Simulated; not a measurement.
# RbN: what a guessed cell relaxes into, part 2 of 2

Where does this trial cell of RbN go when cell and atoms are let free?

DFT PBE, scalar-relativistic, plane waves, PAW. Earlier steps stand in the parts before.

## 5. Full relaxation

The end of the coarse run is made exact in the group found at a tolerance of 0.06 Å and reduced to its primitive cell.

input.yaml

```yaml
crystal:
  lattice:
    - [0.0, 3.0320484921, 3.1465372105]
    - [3.0100189231, 0.0, 3.1465372105]
    - [3.0100189231, 3.0320484921, 0.0]
  atoms:
    - { symbol: Rb, position: [0.5, 0.5, 0.5] }
    - { symbol: "N", position: [0.0, 0.0, 0.0], spin: 2.03 }
basis:
  ecutwfc: 420
kpoints:
  mp_grid: { grid: [16, 16, 16] }
hamiltonian:
  xc: pbe
scf:
  occupations: { method: gaussian, width: 0.1 }
output:
  forces: true
  stress: true
  eigenvalues: true
  populations: true
magnetization:
  spin_polarized: true
relax:
  adjacent_minimum: "off"
  f_tol: 0.01
  max_steps: 80
  cell: { stress_tol: 0.05 }
```

Command:

```
$ dft run input.yaml --threads 1 --pin off --max-ram 2048MiB --backend cpu --events-out ev --progress --plain --runs-dir out
```

Log:

```text
Warning: RAYON_NUM_THREADS=1 ignored (pool sized by the plan → 1); use --threads N
Engine: dft, aarch64-unknown-linux-gnu
Pseudopotentials: kind: paw
Pseudopotential: Rb, paw, valence charge 9, recommended cutoff 420 eV (normal), Rb.paw
Pseudopotential: N, paw, valence charge 5, recommended cutoff 420 eV (normal), N.paw
Functional definition: PBE
  parameter kappa = 0.804
  parameter beta = 0.06672455060314922
  exchange = pbe_x(kappa = kappa, mu = beta*pi^2/3)
  correlation = pbe_c(beta = beta)
Crystal: 2 atoms, lattice volume = 57.434 Å³
Basis set: ecut = 420 eV, 1131 PW (Γ), exchange–correlation on 60×60×60 points (8 copies of the dense FFT grid, shifted against one another)
Bands: 13, of which v1, the nominal top of the filled ones, is band 7 counted from 1 (6 counted from 0)
Symmetry: 8 space group operations
Space group: Fmmm (ITA 69), of the structure as read, at distance tolerance 3.9e-5 Å
Magnetic group: BNS 69.521 (UNI 619), of the structure as read, at distance tolerance 3.9e-5 Å
k-points: 621 of 4096
Non-local potential: Rb, projectors of the file, l = 0: 3, l = 1: 2, l = 2: 2
Non-local potential: N, projectors of the file, l = 0: 2, l = 1: 2, l = 2: 1
PAW form: soft (Blöchl's): semilocal exchange-correlation on the pseudo side does not see the compensation charge
PAW one-centre angular grid: Rb, 110 points (default); XC on 64 Gauss nodes
PAW one-centre angular grid: N, 110 points (default); XC on 64 Gauss nodes
Initial density: superposition of atomic densities (chi_scale 0.1, normalization cell, long waves kept (reshape's long-wave potential 0.00 eV rms))
Starting moments: Σ|m| = 2.03 μB on 1 of 2 sites
Initial wavefunctions: pseudopotential atomic-orbital guess
Functional: x = pbe(κ = 0.804, μ = 0.2195149727645171), c = pbe(β = 0.06672455060314922)
SCF iter   1: F=—  HF=-3648.795431 eV  |F-HF|=—  |Δ(HF+E_count)|=         —  Δρ=2.30e-2 (↑2.30e-2 ↓1.64e-2)  dr2=1.16e0  dr2_m=8.36e-3  M=2.000 μB ∫|m|=2.047 μB  β_m=0.30  ethr=3.10e-3  ⟨swp⟩=8.0  Hψ=111904  notcnv=0
preconditioner: auto → Kerker (q_TF=auto, 2.156 Å⁻¹)  [metal: Δε(μ)=0.004 eV  Ē_g=13.838 eV  σ=0.100 eV  W_gap=0.02  n_scr=14 (ndim 8)  ℏωp=17.0 eV  f_vac=0.000  D(μ)=1.46/eV (n_scr^D=14)]
spin=Collinear: Kerker preconditioning applied to the charge; magnetization (m = ρ↑ − ρ↓) channel mixes plain (no charge-response kernel on spin).
SCF iter   2: F=—  HF=-3648.581708 eV  |F-HF|=—  |Δ(HF+E_count)|=   2.14e-1  Δρ=1.18e-2 (↑1.18e-2 ↓9.79e-3)  dr2=4.20e-1  dr2_m=1.60e-3  M=2.000 μB ∫|m|=2.047 μB  β_m=0.30  ethr=3.10e-3  ⟨swp⟩=2.0  Hψ=30878  notcnv=0  defer=1082
SCF iter   3: F=—  HF=-3648.472984 eV  |F-HF|=—  |Δ(HF+E_count)|=   1.09e-1  Δρ=5.73e-3 (↑5.73e-3 ↓3.48e-3)  dr2=7.24e-2  dr2_m=2.22e-3  M=2.000 μB ∫|m|=2.041 μB  β_m=1.00  ethr=3.00e-3  ⟨swp⟩=2.8  Hψ=25444  notcnv=0  defer=1195
SCF iter   4: F=—  HF=-3648.457728 eV  |F-HF|=—  |Δ(HF+E_count)|=   1.53e-2  Δρ=2.47e-3 (↑1.99e-3 ↓2.47e-3)  dr2=7.57e-3  dr2_m=2.89e-4  M=2.000 μB ∫|m|=2.043 μB  β_m=1.00  ethr=5.17e-4  ⟨swp⟩=2.5  Hψ=29645  notcnv=0  defer=1386
SCF iter   5: F=—  HF=-3648.462260 eV  |F-HF|=—  |Δ(HF+E_count)|=   4.53e-3  Δρ=2.57e-3 (↑1.58e-3 ↓2.57e-3)  dr2=5.76e-3  dr2_m=3.85e-4  M=2.000 μB ∫|m|=2.043 μB  β_m=0.30  ethr=5.41e-5  ⟨swp⟩=1.0  Hψ=15092  notcnv=0  defer=1378
Mixer restart at iter 5: flushing history
spin-set hold released at iteration 5 (site moments contracting): the magnetisation degrees of freedom join the quasi-Newton model from the next iteration; the mixer history was flushed
SCF iter   6: F=—  HF=-3648.464661 eV  |F-HF|=—  |Δ(HF+E_count)|=   2.40e-3  Δρ=2.27e-3 (↑1.21e-3 ↓2.27e-3)  dr2=4.07e-3  dr2_m=3.89e-4  M=2.000 μB ∫|m|=2.042 μB  β_m=0.65  ethr=4.12e-5  ⟨swp⟩=1.0  Hψ=14795  notcnv=0  defer=1378
SCF iter   7: F=—  HF=-3648.470135 eV  |F-HF|=—  |Δ(HF+E_count)|=   5.47e-3  Δρ=1.65e-3 (↑3.53e-4 ↓1.65e-3)  dr2=1.04e-3  dr2_m=4.15e-4  M=2.000 μB ∫|m|=2.040 μB  β_m=0.82  ethr=2.91e-5  ⟨swp⟩=2.3  Hψ=25391  notcnv=0  defer=1378
SCF iter   8: F=—  HF=-3648.471730 eV  |F-HF|=—  |Δ(HF+E_count)|=   1.60e-3  Δρ=1.62e-3 (↑2.22e-4 ↓1.62e-3)  dr2=9.03e-4  dr2_m=3.92e-4  M=2.000 μB ∫|m|=2.038 μB  β_m=0.91  ethr=7.41e-6  ⟨swp⟩=2.0  Hψ=22383  notcnv=0  defer=1378
SCF iter   9: F=—  HF=-3648.473359 eV  |F-HF|=—  |Δ(HF+E_count)|=   1.63e-3  Δρ=1.40e-3 (↑2.27e-4 ↓1.40e-3)  dr2=7.12e-4  dr2_m=2.97e-4  M=2.000 μB ∫|m|=2.036 μB  β_m=0.16  ethr=6.45e-6  ⟨swp⟩=2.0  Hψ=24516  notcnv=0  defer=1374
SCF iter  10: F=—  HF=-3648.474132 eV  |F-HF|=—  |Δ(HF+E_count)|=   7.74e-4  Δρ=1.18e-3 (↑2.95e-4 ↓1.18e-3)  dr2=5.51e-4  dr2_m=2.14e-4  M=2.000 μB ∫|m|=2.036 μB  β_m=0.37  ethr=5.09e-6  ⟨swp⟩=2.0  Hψ=24370  notcnv=0  defer=1374
SCF iter  11: F=—  HF=-3648.475408 eV  |F-HF|=—  |Δ(HF+E_count)|=   1.28e-3  Δρ=4.70e-4 (↑1.53e-4 ↓4.70e-4)  dr2=1.29e-4  dr2_m=3.54e-5  M=2.000 μB ∫|m|=2.035 μB  β_m=0.73  ethr=3.93e-6  ⟨swp⟩=2.0  Hψ=24706  notcnv=0  defer=1372
SCF iter  12: F=—  HF=-3648.475428 eV  |F-HF|=—  |Δ(HF+E_count)|=   1.97e-5  Δρ=6.02e-4 (↑6.89e-5 ↓6.02e-4)  dr2=8.76e-5  dr2_m=4.79e-5  M=2.000 μB ∫|m|=2.033 μB  β_m=0.86  ethr=9.24e-7  ⟨swp⟩=3.0  Hψ=31141  notcnv=0  defer=1373
SCF iter  13: F=—  HF=-3648.475661 eV  |F-HF|=—  |Δ(HF+E_count)|=   2.33e-4  Δρ=8.01e-5 (↑3.51e-5 ↓8.01e-5)  dr2=6.56e-6  dr2_m=7.12e-7  M=2.000 μB ∫|m|=2.033 μB  β_m=0.91  ethr=6.26e-7  ⟨swp⟩=2.1  Hψ=26913  notcnv=0  defer=1369
SCF iter  14: F=—  HF=-3648.475648 eV  |F-HF|=—  |Δ(HF+E_count)|=   1.28e-5  Δρ=1.65e-4 (↑1.54e-5 ↓1.65e-4)  dr2=1.07e-5  dr2_m=3.53e-6  M=2.000 μB ∫|m|=2.034 μB  β_m=0.91  ethr=4.69e-8  ⟨swp⟩=2.2  Hψ=25568  notcnv=0  defer=1369
SCF iter  15: F=—  HF=-3648.475652 eV  |F-HF|=—  |Δ(HF+E_count)|=   4.47e-6  Δρ=1.48e-4 (↑8.35e-6 ↓1.48e-4)  dr2=7.46e-6  dr2_m=2.78e-6  M=2.000 μB ∫|m|=2.034 μB  β_m=0.96  ethr=4.69e-8  ⟨swp⟩=2.2  Hψ=21421  notcnv=0  defer=1369
SCF iter  16: F=—  HF=-3648.475667 eV  |F-HF|=—  |Δ(HF+E_count)|=   1.44e-5  Δρ=4.61e-5 (↑3.00e-6 ↓4.61e-5)  dr2=6.51e-7  dr2_m=2.75e-7  M=2.000 μB ∫|m|=2.034 μB  β_m=0.98  ethr=4.69e-8  ⟨swp⟩=2.0  Hψ=23145  notcnv=0  defer=1369
iter 17 did not close the SCF: its close was put off until two iterations running show no level that it waits for move by more than its bar (scf_convergence_deferred on its scf_iter line)
SCF iter  17: F=-3648.475668 eV  HF=-3648.475668 eV  |F-HF|=5.47e-9  |Δ(HF+E_count)|=   1.55e-6  Δρ=3.67e-6 (↑8.07e-7 ↓3.67e-6)  dr2=5.46e-9  dr2_m=1.79e-9  M=2.000 μB ∫|m|=2.034 μB  β_m=0.99  ethr=7.14e-10  ⟨swp⟩=10.2  Hψ=95364  notcnv=0
iter 18 did not close the SCF: its close was put off until two iterations running show no level that it waits for move by more than its bar (scf_convergence_deferred on its scf_iter line)
SCF iter  18: F=-3648.475668 eV  HF=-3648.475668 eV  |F-HF|=1.68e-10  |Δ(HF+E_count)|=   1.33e-8  Δρ=3.90e-7 (↑2.83e-7 ↓3.90e-7)  dr2=2.55e-10  dr2_m=6.51e-12  M=2.000 μB ∫|m|=2.034 μB  β_m=0.99  ethr=3.90e-11  ⟨swp⟩=2.0  Hψ=51123  notcnv=0
SCF iter  19: F=-3648.475668 eV  HF=-3648.475668 eV  |F-HF|=2.18e-11  |Δ(HF+E_count)|=  2.38e-10  Δρ=8.11e-8 (↑7.57e-8 ↓8.11e-8)  dr2=1.97e-11  dr2_m=3.97e-14  M=2.000 μB ∫|m|=2.034 μB  ethr=1.82e-12  ⟨swp⟩=1.0  Hψ=43437  notcnv=0
SCF 1 converged in 19 iterations: F = -3648.475668 eV  dr2 = 1.97e-11
relax step   1: F+E_penalty+E_count = -3648.47566831 eV  Δ(F+E_penalty+E_count) = +0.000e0 eV  max|allowed force component| = 1.262e-29 eV/Å  Δτ_max = 0.0000 Å  P = -0.080 GPa  Ω = 57.434 Å³  (19 SCF iters, dr2 threshold 1.00e-7 eV, accepted)
[... 16 lines left out ...]
relax step   2: F+E_penalty+E_count = -3648.47626073 eV  Δ(F+E_penalty+E_count) = -5.924e-4 eV  max|allowed force component| = 6.893e-29 eV/Å  Δτ_max = 0.0000 Å  P = -0.017 GPa  Ω = 57.204 Å³  energy of the carried Pulay correction = +2.555e-4 eV  (7 SCF iters, dr2 threshold 1.37e-7 eV, accepted)
[... 12 lines left out ...]
relax step   3: F+E_penalty+E_count = -3648.47648245 eV  Δ(F+E_penalty+E_count) = -2.217e-4 eV  max|allowed force component| = 1.657e-29 eV/Å  Δτ_max = 0.0000 Å  P = +0.000 GPa  Ω = 57.129 Å³  energy of the carried Pulay correction = +3.644e-4 eV  (7 SCF iters, dr2 threshold 2.70e-8 eV, accepted)
[... 13 lines left out ...]
relax step   4: F+E_penalty+E_count = -3648.47615723 eV  Δ(F+E_penalty+E_count) = +3.252e-4 eV  max|allowed force component| = 1.647e-29 eV/Å  Δτ_max = 0.0000 Å  P = -0.010 GPa  Ω = 57.129 Å³  stress off target by 2.90e-2 GPa  SCF on the basis re-selected at this cell (its energy is not comparable with the rows above)  (8 SCF iters)
basis re-selected at this cell: Δ(F+E_penalty+E_count) = +3.252e-4 eV, ΔP = -0.010 GPa vs the last step (what re-selecting the basis moved, of the pressure what is left beyond the Pulay correction that the steps carried, after the strain that the cell walked since its last selection, with what the two solves' SCF thresholds leave and, on support functions, any second-order correction that the steps lacked; it is no measure of the basis error at this ecutwfc). This SCF's stress stands 2.90e-2 GPa from its target on what of the cell is left free (relax.cell.stress_tol is 5.00e-2 GPa) and its largest allowed force component is 1.65e-29 eV/Å (relax.f_tol is 1.00e-2 eV/Å): within both
SCF converged after 8 iterations
Magnetization: 2.0000 μB (8.0000 up, 6.0000 down)
Absolute magnetization: 2.0328 μB (∫|ρ↑−ρ↓|, with the PAW one-centre terms)
Spin contamination: 0.0216 ħ² per cell (⟨S²⟩ above its minimum at these occupations)
Per-site moments (μB) at R_I (Å): [(0.035214736614072484, 1.2473173158307247), (1.8462308836508863, 1.2473173158307247)]
Free energy (F): -3648.476157 eV
Harris-Foulkes:  -3648.476157 eV  (|F-HF|=4.55e-13)
Internal energy: -3648.466237 eV  (E = F + TS)
E sigma→0 (E₀):  -3648.471197 eV
Entropy (-TS):   -0.009921 eV (-4.960 meV/atom)
Fermi energy:    3.655782 eV
--- Per-component energies (eV) ---
  E_band       = -96.365754
  E_kinetic    = 315.717554
  E_local      = -761.377980  (includes V_loc(G=0)·N_el)
  E_nonlocal   = 220.833490
  E_hartree    = 196.988463
  E_xc         = -188.572127
  E_vxc        = -210.267777  (∫ρ·V_xc dr)
  E_paw        = -2744.439458  (= ΣΔE_a)
  E_vpaw       = -55.248049  (= ΣTr[D̂ρ^β])
  E_aug_tail   = 0.000083  (compensation charges beyond the density's cutoff)
  E_ewald      = -687.616260
  E_smearing   = -0.009921  (= −TS)
  E_closure    = 0.000000  (closes the sum)
  Σ components = -3648.476157   (vs F -3648.476157, Δ=0.00e0)
--- Forces (eV/Å), atoms counted from 1 ---
  atom   1  Rb     0.00000000     0.00000000    -0.00000000
  atom   2  N      0.00000000     0.00000000     0.00000000
  max |Σ_I F_I| component: 3.02e-29 eV/Å
--- Stress (GPa, compression-positive) ---
        0.003781       0.000000      -0.000000
        0.000000      -0.003594       0.000000
        0.000000       0.000000      -0.028995
  P = ⅓ Tr σ = -0.0096 GPa (-0.096 kbar)
--- Band table (eV; the first three rows and the last of 1242) ---
  k-point 0 ↑: bands = ["-22.8527", "-9.8709", "-6.8255", "-6.8254", "-6.7438", "1.6076", "1.6080", "2.1765", "6.1685", "9.5559", "9.8528", "9.8542", "11.2388"]
  k-point 1 ↑: bands = ["-22.8512", "-9.8795", "-6.8260", "-6.8226", "-6.7455", "1.5716", "1.5915", "2.1514", "6.2704", "9.5627", "9.8280", "9.9042", "11.2875"]
  k-point 2 ↑: bands = ["-22.8471", "-9.9037", "-6.8275", "-6.8151", "-6.7501", "1.4701", "1.5453", "2.0850", "6.5580", "9.4855", "9.8967", "10.0530", "11.4304"]
  k-point 620 ↓: bands = ["-22.7762", "-7.1658", "-7.0812", "-6.9308", "-6.9306", "3.4804", "4.3521", "4.3526", "7.6644", "10.2742", "11.3347", "12.8770", "13.5492"]
--- Relaxed structure (3 steps of the walk, 3 accepted, 1 SCFs on fresh bases) ---
  F+E_penalty+E_count = -3648.47615723 eV   max|allowed force component| = 1.647e-29 eV/Å   (the final SCF, on the basis selected at the relaxed cell)
  cell:  # Å, volume = 57.1293 Å³
    - [0.0, 3.024534871590573, 3.1233275882770153]
    - [3.0237995535290296, 0.0, 3.1233275882770153]
    - [3.0237995535290296, 3.024534871590573, 0.0]
  atoms:
    - { symbol: Rb, position: [0.5, 0.5, 0.4999999999999999] }
    - { symbol: N, position: [1.5301979728385255e-35, 1.5301979728385255e-35, -1.5301979728385255e-35] }
--- Löwdin populations: 2 sites ---
  site symbol       q [e]    m [muB]
     0     Rb      8.2481    -0.0417
     1      N      5.6804     2.0449
  spilling = 0.005107 (of n_electrons = 14.000000)
```

It took 3.7 min on 1 thread of Arm Neoverse V2, shared host; peak memory 1 GiB.

The steps of the relaxation:

```
step  energy from step 1 (eV/cell)  largest force component (eV/Å)  pressure (GPa)  volume (Å³)
   1                        0.0000                          0.0000           -0.08        57.43
   2                       -0.0006                          0.0000           -0.02        57.20
   3                       -0.0008                          0.0000            0.00        57.13
   4                       -0.0005                          0.0000           -0.01        57.13
```

Step 1 is the start. Step 4 repeats the geometry before it on a plane-wave basis chosen anew for that cell, so its energy need not be comparable with the rows above.

Lengths and angles in the start's conventional setting:

|  | before | after | change |
| --- | --- | --- | --- |
| a (Å) | 6.020 | 6.048 | +0.5 % |
| b (Å) | 6.064 | 6.049 | -0.2 % |
| c (Å) | 6.293 | 6.247 | -0.7 % |
| volume (Å³/atom) | 28.72 | 28.56 | -0.5 % |
| shortest distance (Å) | 3.010 | 3.024 | +0.5 % |
| space group (0.01 Å) | Fmmm | I4/mmm | changed |

The run keeps the 8 symmetry operations of the start, so it could not have lowered the symmetry.

Per atom:

```csv
atom,moment in the atom's sphere (μB),Löwdin electrons
Rb1,0.04,8.25
N2,1.85,5.68
```

## 6. Results

This closing draws on all 2 parts. Changes of volume or cell count from the first structure of part 1.

```
                                                              quantity                                                                      value
                                symmetry at the end (tolerance 0.05 Å)                                               space group I4/mmm (No. 139)
                                                     conventional cell  a = 4.277 Å, b = 4.277 Å, c = 6.247 Å, α = 90.00°, β = 90.00°, γ = 90.00°
                                                                volume                                                              28.56 Å³/atom
energy over the elements (uncorrected; H, N, O, F and Cl as molecules)                                                              +1.45 eV/atom
                                                       gap on the mesh                                                               none (metal)
                                                          total moment                                                               2.00 μB/cell
```

What this shows: The symmetry goes from space group Fmmm (No. 69) to space group I4/mmm (No. 139) (read at 0.05 Å; 0.001 Å gives Fmmm (No. 69)), and the volume per atom shrinks by 8.9 % from the first guess. The formation energy is positive, so the separate elements lie lower. No finished test with a distortion of lower symmetry is shown, so the end may be a saddle point. Other magnetic orders were not searched.
